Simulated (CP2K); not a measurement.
**CH6GeO3 (SMILES OC(O)[O][GeH3]): PM3**

What is the vertical electron affinity of CH6GeO3 at PM3? 

The calculation is run with CP2K 2026.2.

4 further runs of the same task are left out: 1 that didn't finish, 3 set aside as unsound or not needed.

### 1 The system as given

The species is CH6GeO3 (11 atoms), meant as a singlet with charge 0. SMILES: `OC(O)[O][GeH3]`. The shape comes from a force field and isn't a relaxed structure. This is one conformer, not always the lowest.

Bond lengths: O1–C2 1.345 Å, C2–O3 1.390 Å, C2–O4 1.434 Å, O4–Ge5 1.779 Å, O1–H6 1.047 Å, C2–H7 1.146 Å, O3–H8 1.059 Å, Ge5–H9 1.496 Å, Ge5–H10 1.559 Å, Ge5–H11 1.569 Å. Some angles: O1–C2–O3 105.7°, O1–C2–O4 113.5°, O3–C2–O4 108.5°, C2–O4–Ge5 110.0°, O1–C2–H7 112.0°, O3–C2–H7 108.4°, O4–C2–H7 108.6°, C2–O1–H6 109.0°, C2–O3–H8 104.0°, O4–Ge5–H9 110.2°.

### 2 A single-point energy at PM3

Input file mol.inp:

```
&GLOBAL
  PROJECT mol
  RUN_TYPE ENERGY
  PRINT_LEVEL MEDIUM
&END GLOBAL
&FORCE_EVAL
  METHOD QUICKSTEP
  &DFT
    &QS
      METHOD PM3
      EPS_DEFAULT 1.0E-10
      &SE
        &COULOMB
          CUTOFF [angstrom] 50
          RC_RANGE [angstrom] 0
        &END COULOMB
        &EXCHANGE
          CUTOFF [angstrom] 50
          RC_RANGE [angstrom] 0
        &END EXCHANGE
      &END SE
    &END QS
    &POISSON
      PERIODIC NONE
      POISSON_SOLVER ANALYTIC
    &END POISSON
    &SCF
      SCF_GUESS ATOMIC
      EPS_SCF 1.0E-06
      MAX_SCF 80
      ADDED_MOS 2
      &DIAGONALIZATION
        ALGORITHM STANDARD
      &END DIAGONALIZATION
      &MIXING
        METHOD DIRECT_P_MIXING
        ALPHA 0.4
      &END MIXING
    &END SCF
    &PRINT
      &MOMENTS
        PERIODIC F
        REFERENCE COM
        MAX_MOMENT 1
      &END MOMENTS
      &MO ON
        ENERGIES T
        OCCUPATION_NUMBERS T
        NDIGITS 6
        &EACH
          QS_SCF 0
        &END EACH
        ADD_LAST NUMERIC
      &END MO
      &HIRSHFELD OFF
      &END HIRSHFELD
    &END PRINT
  &END DFT
  &SUBSYS
    &CELL
      ABC 13 14.2 13.8
      PERIODIC NONE
    &END CELL
    &COORD
      O     -1.511800    -0.427600     0.829300
      C     -0.230900    -0.774900     0.608000
      O     -0.135900    -2.113400     0.970900
      O      0.167200    -0.645200    -0.763500
      Ge     0.413800     1.069800    -1.166200
      H     -1.547000     0.579700     1.114300
      H      0.494800    -0.171700     1.257800
      H      0.899000    -2.324600     0.900200
      H      0.911600     1.204400    -2.570700
      H     -0.889900     1.903100    -0.975100
      H      1.494500     1.643300    -0.184200
    &END COORD
    &TOPOLOGY
      &CENTER_COORDINATES
      &END CENTER_COORDINATES
    &END TOPOLOGY
  &END SUBSYS
&END FORCE_EVAL
```

Command:

```bash
OMP_NUM_THREADS=1 cp2k.psmp -i mol.inp > mol.out 2>&1
```

Standard output:

```text
CP2K| version string:                                       CP2K version 2026.2
[...]
 GLOBAL| Method name                                                        CP2K
[...]
 GLOBAL| Run type                                                         ENERGY
[...]
                             - Atoms:                                         11
[...]
                             - Spherical basis functions:                     26
[...]
 Number of electrons:                                                         32
[...]
     1 P_Mix/Diag. 0.40E+00    0.0     0.77592120       -36.3441096475 -3.63E+01
[...]
    18 DIIS/Diag.  0.12E-06    0.0     0.00000036       -43.3299810605 -1.25E-12
  *** SCF run converged in    18 steps ***
  Core-core repulsion energy [eV]:                           2539.17883619931308
  Core Hamiltonian energy [eV]:                             -1900.46700491207866
  Two-electron integral energy [eV]:                        -3635.56115684383121
  Electronic energy [eV]:                                   -3718.24758333399404
  Total energy [eV]:                                        -1179.06874713468119
  Atomic reference energy [eV]:                              1174.30794702799744
  Heat of formation [kcal/mol]:                              -109.78666727666736
[...]
 SE_DIPOLE| Moment [Debye]         -2.16763718      -3.53541735      -0.48880307
 SE_DIPOLE| Derivative [a.u.]       0.00000000       0.00000000       0.00000000
 ENERGY| Total FORCE_EVAL ( QS ) energy [hartree]            -43.329981060503727
[...]
```

Run time: 0.26 s. Hardware: 1 thread of Arm Neoverse V1, shared host.

### 3 The doublet anion, same level

Input file calc.inp:

```
&GLOBAL
    PROJECT calc
    RUN_TYPE ENERGY
    PRINT_LEVEL MEDIUM
&END

&FORCE_EVAL
    METHOD QS
    &DFT
        CHARGE -1
        MULTIPLICITY 2
        LSD T
        ! Quickstep
        &QS
            METHOD PM3
            EPS_DEFAULT 1.0E-10
            &SE
                &COULOMB
                    CUTOFF [angstrom] 50
                    RC_RANGE [angstrom] 0
                &END
                &EXCHANGE
                    CUTOFF [angstrom] 50
                    RC_RANGE [angstrom] 0
                &END
            &END
        &END
        ! isolated system
        &POISSON
            PERIODIC NONE
            POISSON_SOLVER ANALYTIC
        &END
        &SCF
            SCF_GUESS ATOMIC
            EPS_SCF 1.0E-06
            MAX_SCF 30
            &OT
                MINIMIZER DIIS
                PRECONDITIONER FULL_SINGLE_INVERSE
            &END
            &OUTER_SCF
                EPS_SCF 1.0E-06
                MAX_SCF 10
            &END
        &END
        ! extra output
        &PRINT
            &MOMENTS
                PERIODIC F
                REFERENCE COM
                MAX_MOMENT 1
            &END
            &MO_CUBES
                NLUMO 3
                NHOMO -1
                WRITE_CUBE F
            &END
            &HIRSHFELD OFF
            &END
        &END
    &END
    &SUBSYS
        &CELL
            ABC 13 14.2 13.8
            PERIODIC NONE
        &END
        &COORD
            O     -1.511800    -0.427600     0.829300
            C     -0.230900    -0.774900     0.608000
            O     -0.135900    -2.113400     0.970900
            O      0.167200    -0.645200    -0.763500
            Ge     0.413800     1.069800    -1.166200
            H     -1.547000     0.579700     1.114300
            H      0.494800    -0.171700     1.257800
            H      0.899000    -2.324600     0.900200
            H      0.911600     1.204400    -2.570700
            H     -0.889900     1.903100    -0.975100
            H      1.494500     1.643300    -0.184200
        &END
        &TOPOLOGY
            &CENTER_COORDINATES
            &END
        &END
    &END
&END
```

Command:

```bash
OMP_NUM_THREADS=1 cp2k.psmp calc.inp > calc.out
```

Standard output:

```text
CP2K| version string:                                       CP2K version 2026.2
[...]
 GLOBAL| Method name                                                        CP2K
[...]
 GLOBAL| Run type                                                         ENERGY
[...]
                             - Atoms:                                         11
[...]
                             - Spherical basis functions:                     26
[...]
 Number of electrons:                                                         17
[...]
     1 OT DIIS     0.80E-01    0.0     0.14227951       -37.8315055849 -3.78E+01
[...]
    19 OT DIIS     0.80E-01    0.0     0.00000085       -43.3523354379 -7.25E-10
  *** SCF run converged in    19 steps ***
  Core-core repulsion energy [eV]:                           2539.17883619931308
  Core Hamiltonian energy [eV]:                             -1925.07496676800019
  Two-electron integral energy [eV]:                        -3587.56182022051780
  Electronic energy [eV]:                                   -3718.85587687825910
  Total energy [eV]:                                        -1179.67704067894601
  Atomic reference energy [eV]:                              1174.30794702799744
  Heat of formation [kcal/mol]:                              -123.81425076142651
[...]
 SE_DIPOLE| Moment [Debye]          0.37197795       0.67666152      -2.34556875
 SE_DIPOLE| Derivative [a.u.]       0.00000000       0.00000000       0.00000000
 *** WARNING in qs_scf_post_se.F:140 :: Printing of MO cube files not ***
 *** implemented for Semi-Empirical method.                           ***
 ENERGY| Total FORCE_EVAL ( QS ) energy [hartree]            -43.352335437902227
[...]
```

It took 1.4 s on 1 thread of Arm Neoverse V1, shared host.

### 4 Outcome

At PM3:

```
                                         quantity            value
                    singlet CH6GeO3: total energy     -43.32998 Eh
                   singlet CH6GeO3: dipole moment           4.18 D
                     singlet CH6GeO3: HOMO energy        -10.75 eV
                     singlet CH6GeO3: LUMO energy          0.02 eV
                   singlet CH6GeO3: HOMO–LUMO gap         10.77 eV
               singlet CH6GeO3: heat of formation  -109.8 kcal/mol
                      doublet anion: total energy     -43.35234 Eh
                 doublet anion: heat of formation  -123.8 kcal/mol
vertical electron affinity (to the doublet anion)         0.608 eV
```

At fixed nuclei the extra electron is bound by 0.61 eV (58.7 kJ/mol). A minimal valence basis can't be trusted even for the sign of an electron affinity.
